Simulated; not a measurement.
# Si5O: from a guess to a relaxed structure

The task: take a trial cell of Si5O to zero force and stress.

Computed with an electronic-structure code (DFT PBE, scalar-relativistic, plane waves, PAW, unless a step's input says otherwise).

## Step 1: The system as given

The structure is hexagonal, space group P6/mmm (No. 191). Conventional cell: a = 4.893 Å, b = 4.893 Å, c = 3.962 Å, α = 90.00°, β = 90.00°, γ = 120.00°. Around Si (site symmetry -6m2) lie 6 Si at 2.43 Å. Si (site symmetry mmm) has 8 Si at 2.43 to 2.45 Å in its first shell of neighbours. Around O (site symmetry 6/mmm) lie 18 Si at 2.82 to 3.15 Å.

Structure file:

```
CELL_PARAMETERS angstrom
4.89279 0.00000 0.00000
-2.44640 4.23728 0.00000
0.00000 0.00000 3.96158
ATOMIC_POSITIONS crystal
Si 0.33333 0.66667 0.00000
Si 0.66667 0.33333 0.00000
Si 0.50000 0.00000 0.50000
Si 0.50000 0.50000 0.50000
Si 0.00000 0.50000 0.50000
O 0.00000 0.00000 0.00000
```

A structure generator made this guess: species swapped into a database cell of HoCu5 (P6/mmm, No. 191), with O on the Ho sites and Si on the Cu sites. The dimensions are guesses.

## Step 2: The guess as it stands, on a coarse mesh

input.yaml reads:

```yaml
crystal:
  lattice:
    - [4.89279078, 0.0, 0.0]
    - [-2.44639539, 4.23728111, 0.0]
    - [0.0, 0.0, 3.961582]
  atoms:
    - { symbol: Si, position: [0.33333333, 0.66666667, 0.0] }
    - { symbol: Si, position: [0.66666667, 0.33333333, 0.0] }
    - { symbol: Si, position: [0.5, 0.0, 0.5] }
    - { symbol: Si, position: [0.5, 0.5, 0.5] }
    - { symbol: Si, position: [0.0, 0.5, 0.5] }
    - { symbol: O, position: [0.0, 0.0, 0.0] }
basis:
  ecutwfc: 420
kpoints:
  mp_grid: { grid: [6, 6, 4] }
hamiltonian:
  xc: pbe
scf:
  occupations: { method: gaussian, width: 0.1 }
  lower_state_search: "off"
output:
  forces: true
  stress: true
  eigenvalues: true
```

Run with:

```console
$ dft run input.yaml --threads 1 --pin off --max-ram 2560MiB --backend cpu --events-out ev --progress --plain --runs-dir out
```

Output, shortened:

```text
Warning: RAYON_NUM_THREADS=1 ignored (pool sized by the plan → 1); use --threads N
[...]
Pseudopotentials: kind: paw
Pseudopotential: Si, paw, valence charge 4, recommended cutoff 420 eV (normal), Si.paw
Pseudopotential: O, paw, valence charge 6, recommended cutoff 420 eV (normal), O.paw
Functional definition: PBE
[...]
Crystal: 6 atoms, lattice volume = 82.132 Å³
Basis set: ecut = 420 eV, 1627 PW (Γ), exchange–correlation on 72×72×54 points (8 copies of the dense FFT grid, shifted against one another)
Bands: 19, of which v1, the nominal top of the filled ones, is band 13 counted from 1 (12 counted from 0)
Symmetry: 24 space group operations
Space group: P6/mmm (ITA 191), of the structure as read, at distance tolerance 4.3e-5 Å
[...]
  atom   1  Si     0.00000000    -0.00000000     0.00000000
  atom   2  Si    -0.00000000     0.00000000     0.00000000
  atom   3  Si    -0.00000000     0.00000000     0.00000000
  atom   4  Si    -0.00000000     0.00000000     0.00000000
  atom   5  Si    -0.00000000    -0.00000000     0.00000000
  atom   6  O     -0.00000000    -0.00000000     0.00000000
[...]
--- Stress (GPa, compression-positive) ---
        6.030821       0.000000       0.000000
        0.000000       6.030821       0.000000
        0.000000       0.000000      17.964574
  P = ⅓ Tr σ = 10.0087 GPa (100.087 kbar)
--- Band table (eV; the first three rows and the last of 21) ---
  k-point 0: bands = ["-7.1130", "-4.6797", "-0.1374", "2.2339", "2.2339", "2.8525", "4.5740", "4.5740", "4.7464", "7.8061", "8.5894", "9.1219", "9.1219", "9.9617", "9.9617", "10.2636", "11.8485", "11.8485", "12.2340"]
[...]
```

Run time: 5.6 s. Hardware: 1 thread of Intel Xeon at 2.50GHz (Skylake/Cascade Lake), shared host; peak memory 0.35 GiB.

From the probe: pressure 10.0 GPa, largest force 0.00 eV/Å, gap on this mesh none (metal). A cheap, loose relaxation comes first.

## Step 3: Spin check on a coarse mesh

Edit input.yaml of step 2 so:

```diff
@@ -11,3 +11,3 @@
     - { symbol: Si, position: [0.0, 0.5, 0.5] }
-    - { symbol: O, position: [0.0, 0.0, 0.0] }
+    - { symbol: O, position: [0.0, 0.0, 0.0], spin: 1.0 }
 basis:
@@ -25 +25,4 @@
   eigenvalues: true
+  populations: true
+magnetization:
+  spin_polarized: true
```

Run with:

```console
$ dft run input.yaml --threads 1 --pin off --max-ram 2560MiB --backend cpu --events-out ev --progress --plain --runs-dir out
```

Output, shortened:

```text
[...]
SCF converged after 22 iterations
Magnetization: -0.0000 μB (13.0000 up, 13.0000 down)
Absolute magnetization: 0.0000 μB (∫|ρ↑−ρ↓|, with the PAW one-centre terms)
Spin contamination: 0.0000 ħ² per cell (⟨S²⟩ above its minimum at these occupations)
[...]
--- Löwdin populations: 6 sites ---
  site symbol       q [e]    m [muB]
     0     Si      3.6431    -0.0000
     1     Si      3.6431    -0.0000
     2     Si      3.7681    -0.0000
     3     Si      3.7681    -0.0000
     4     Si      3.7681    -0.0000
     5      O      6.7551    -0.0000
  spilling = 0.025163 (of n_electrons = 26.000000)
```

Run time: 25 s. Hardware: 1 thread of Intel Xeon at 2.50GHz (Skylake/Cascade Lake), shared host; peak memory 0.39 GiB.

By site:

| atom | Löwdin electrons |
| --- | --- |
| Si1 | 3.64 |
| Si2 | 3.64 |
| Si3 | 3.77 |
| Si4 | 3.77 |
| Si5 | 3.77 |
| O6 | 6.76 |

The Löwdin counts miss 0.65 of the 26 electrons, which the atomic orbitals do not span, so they are no charges.

The same cell is solved with trial moments on O. The largest site moment that stays is 0.00 μB and the cell's total 0.00 μB. The workflow keeps spin only above 0.25 μB on a site, so the next run goes without spin.

(Part 1 of 3 ends here.)
